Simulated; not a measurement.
# CH4BF3O: the cost of one run

Method: PBE0-D4, def2-SVP first, then def2-TZVP; program: unnamed code, Gaussian basis.

152 further runs of the same task are left out: 152 set aside as unsound or not needed.

### Step 1. The starting structure

The guess: 10 atoms, charge 0, spin multiplicity 1.

Atoms are counted from 1 here; the program's logs count them from 0.

Bond lengths: B1–F3 1.313 Å, B1–F4 1.318 Å, B1–O6 1.460 Å, F2–H5 1.148 Å, O6–C7 1.427 Å, C7–H8 1.090 Å, C7–H9 1.089 Å, C7–H10 1.092 Å. Angles: F3–B1–F4 118.3°, F3–B1–O6 116.9°, F4–B1–O6 118.5°, B1–O6–C7 121.1°, O6–C7–H8 109.3°, O6–C7–H9 107.1°, O6–C7–H10 111.1°, H8–C7–H9 109.7°, H8–C7–H10 109.2°, H9–C7–H10 110.4°.

Geometry (Å):

```
B    -0.1263   -1.2042    0.0440
F     0.8912   -1.2359   -1.4305
F    -1.0308   -2.1329   -0.1662
F     0.6962   -1.3531    1.0632
H     0.3505   -0.2280   -1.3354
O    -0.4538    0.1487   -0.3961
C    -0.1346    1.2836    0.4075
H    -0.8180    1.3282    1.2559
H    -0.2660    2.1657   -0.2176
H     0.8917    1.2277    0.7752
```

Distances that are to change: B1–O6 1.46 Å, F2–H5 1.15 Å, B1–F2 1.79 Å, H5–O6 1.29 Å.

### Step 2. Relaxing the guess with the reacting distances held

Contents of hold/in.yaml:

```yaml
crystal:
  periodic: [false, false, false]
  atoms:
    - {symbol: B, position_ang: [-0.126300, -1.204200, 0.044000]}
    - {symbol: F, position_ang: [0.891200, -1.235900, -1.430500]}
    - {symbol: F, position_ang: [-1.030800, -2.132900, -0.166200]}
    - {symbol: F, position_ang: [0.696200, -1.353100, 1.063200]}
    - {symbol: H, position_ang: [0.350500, -0.228000, -1.335400]}
    - {symbol: O, position_ang: [-0.453800, 0.148700, -0.396100]}
    - {symbol: C, position_ang: [-0.134600, 1.283600, 0.407500]}
    - {symbol: H, position_ang: [-0.818000, 1.328200, 1.255900]}
    - {symbol: H, position_ang: [-0.266000, 2.165700, -0.217600]}
    - {symbol: H, position_ang: [0.891700, 1.227700, 0.775200]}
basis:
  gaussian: {orbitals: def2-SVP}
hamiltonian: {xc: pbe0, dispersion: d4}
relax: {f_tol: 0.04, max_steps: 150, escape_saddle: false, constraints: [{distance: [0, 5]}, {distance: [1, 4]}, {distance: [0, 1]}, {distance: [4, 5]}]}
```

The run is started by

```console
> dft run in.yaml --threads 8 --pin off --events-out ev --progress --plain --max-ram 19148MiB
```

**Question.** How long does this run take on 8 threads of Arm Neoverse V1, shared host?

About 5.5 s.
